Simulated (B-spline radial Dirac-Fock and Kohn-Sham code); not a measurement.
# Core levels of Sg: a first try and its repair

Wanted: ΔSCF binding energies of Sg for K, L3 and M5.

The numbers are computed with B-spline radial Dirac-Fock and Kohn-Sham code (version 4): Delta-SCF core binding energies without Breit or QED terms under the stated settings.

## Step 1: What is computed

The free seaborgium atom in the configuration [Rn] 5f14 6d4 7s2 (predicted ground configuration).

| Property | Result |
| --- | --- |
| nuclear charge | 106 |
| electrons | 106 |
| mass number | 269 |
| nuclear rms radius | 5.9666 fm |

## Step 2: First attempt

Settings in task.json:

```ini
rel = dirac
method = hf
nuc = fermi
radius_factor = 1.0
rmax = 45.0
h = 0.3
order = 8
points = 10
c_factor = 1.0
maxit = 60
damp = 0.5
ndamp = 3
tol = 1e-08
cfg = 1s2 2s2 2p6 3s2 3p6 3d10 4s2 4p6 4d10 4f14 5s2 5p6 5d10 5f14 6s2 6p6 6d4 7s3
```

Keys: rel is the Hamiltonian, nuc the nuclear model, radius_factor scales its radius, rmax is the box in bohr, h the logarithmic mesh step, order the B-spline order, points the quadrature points a cell, c_factor scales the speed of light; damp, ndamp, maxit and tol steer the iteration.

Started as:

```bash
$ python xray2_run.py task.json out
```

Results of the run (chosen fields of its result record, rounded):

```text
{
  "status": "refused",
  "warnings": ["overfilled shell"]
}
```

## Step 3: What went wrong

The program refused the input. The fault: cfg puts more electrons into a shell than it can hold.

Remedy: set no cfg of its own.

## Step 4: The mended run

Changed: cfg removed.

Results of the run (chosen fields of its result record, rounded):

```text
{
  "status": "converged",
  "total_energy [Ha]": -40723.708482,
  "virial_ratio": 1.742108,
  "iterations": [12, 10, 10, 10],
  "converged": [true, true, true, true],
  "highest_orbital_energy [eV]": -6.992497,
  "holes": ["K", "L3", "M5"],
  "binding [eV]": [165970.6, 24017.34, 5310.077],
  "cells": 58
}
```

## Step 5: Summary of results

| quantity | value |
| --- | --- |
| first try | refused |
| fault | cfg puts more electrons into a shell than it can hold |
| cure | cfg removed |
| mended run | converged (ground state in 12 iterations) |
| K binding | 165970.6 eV |
| L3 binding | 24017.3 eV |
| M5 binding | 5310.1 eV |

**Reading.** The first try gave no usable level. The mended values lack Breit and QED terms.
